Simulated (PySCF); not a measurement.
# C2H6AtCl (At(CH3)2(Cl)): the cost of one run

Method: BP86, At def2-SVP with ECP60, C def2-SVP, H def2-SVP, Cl def2-SVP; scalar-relativistic core potentials, no spin–orbit coupling; program: PySCF 2.14.0.

2 further runs of the same task are left out: 2 for a known fault of the program.

## Step 1: Starting geometry

10 atoms, charge 0, spin multiplicity 1.

Bond lengths: At1–C2 2.185 Å, At1–C6 2.185 Å, At1–Cl10 2.362 Å, C2–H3 1.090 Å, C2–H4 1.090 Å, C2–H5 1.090 Å, C6–H7 1.090 Å, C6–H8 1.090 Å, C6–H9 1.090 Å. Angles: C2–At1–C6 108.9°, C2–At1–Cl10 108.9°, C6–At1–Cl10 108.9°, At1–C2–H3 109.5°, At1–C2–H4 109.5°, At1–C2–H5 109.5°, H3–C2–H4 109.5°, H3–C2–H5 109.5°, H4–C2–H5 109.5°, At1–C6–H7 109.5°, At1–C6–H8 109.5°, At1–C6–H9 109.5°, H7–C6–H8 109.5°, H7–C6–H9 109.5°, H8–C6–H9 109.5°.

Coordinates:

```
At    0.0000    0.0000    0.0000
C     2.0531    0.0000   -0.7476
H     2.0429    0.0000   -1.8375
H     2.5703    0.8900   -0.3891
H     2.5703   -0.8900   -0.3891
C    -1.0266    1.7781   -0.7476
H    -1.0214    1.7692   -1.8375
H    -2.0559    1.7809   -0.3891
H    -0.5144    2.6709   -0.3891
Cl   -1.1098   -1.9223   -0.8082
```

Formal oxidation states: At +3.

## Step 2: SCF at the start, singlet

Contents of run.py (the lines that set the calculation):

```python
mol = gto.M(atom='''
At     0.00000     0.00000     0.00000
C      2.05310     0.00000    -0.74760
H      2.04290     0.00000    -1.83750
H      2.57030     0.89000    -0.38910
H      2.57030    -0.89000    -0.38910
C     -1.02660     1.77810    -0.74760
H     -1.02140     1.76920    -1.83750
H     -2.05590     1.78090    -0.38910
H     -0.51440     2.67090    -0.38910
Cl    -1.10980    -1.92230    -0.80820''',
    basis={'At': 'def2-SVP', 'C': 'def2-SVP', 'H': 'def2-SVP', 'Cl': 'def2-SVP'},
    ecp={'At': 'def2-SVP'},
    charge=0, spin=0)
mf = dft.RKS(mol, xc='B88,P86')
mf.grids.atom_grid = (50, 194)
mf = mf.density_fit()  # fitting sets: At def2-universal-JKFIT, C def2-universal-JKFIT, H def2-universal-JKFIT, Cl def2-universal-JKFIT
mf.conv_tol = 1e-08; mf.max_cycle = 55
mf.kernel(dm0)  # dm0: free metal ions and neutral atoms
```

Started as:

```bash
OMP_NUM_THREADS=2 python run.py
```

**Question.** How long does this run take on 2 threads of Arm Neoverse V2, shared host, and how much memory does it need?

About 3.5 s, with a peak of 0.6 GiB.
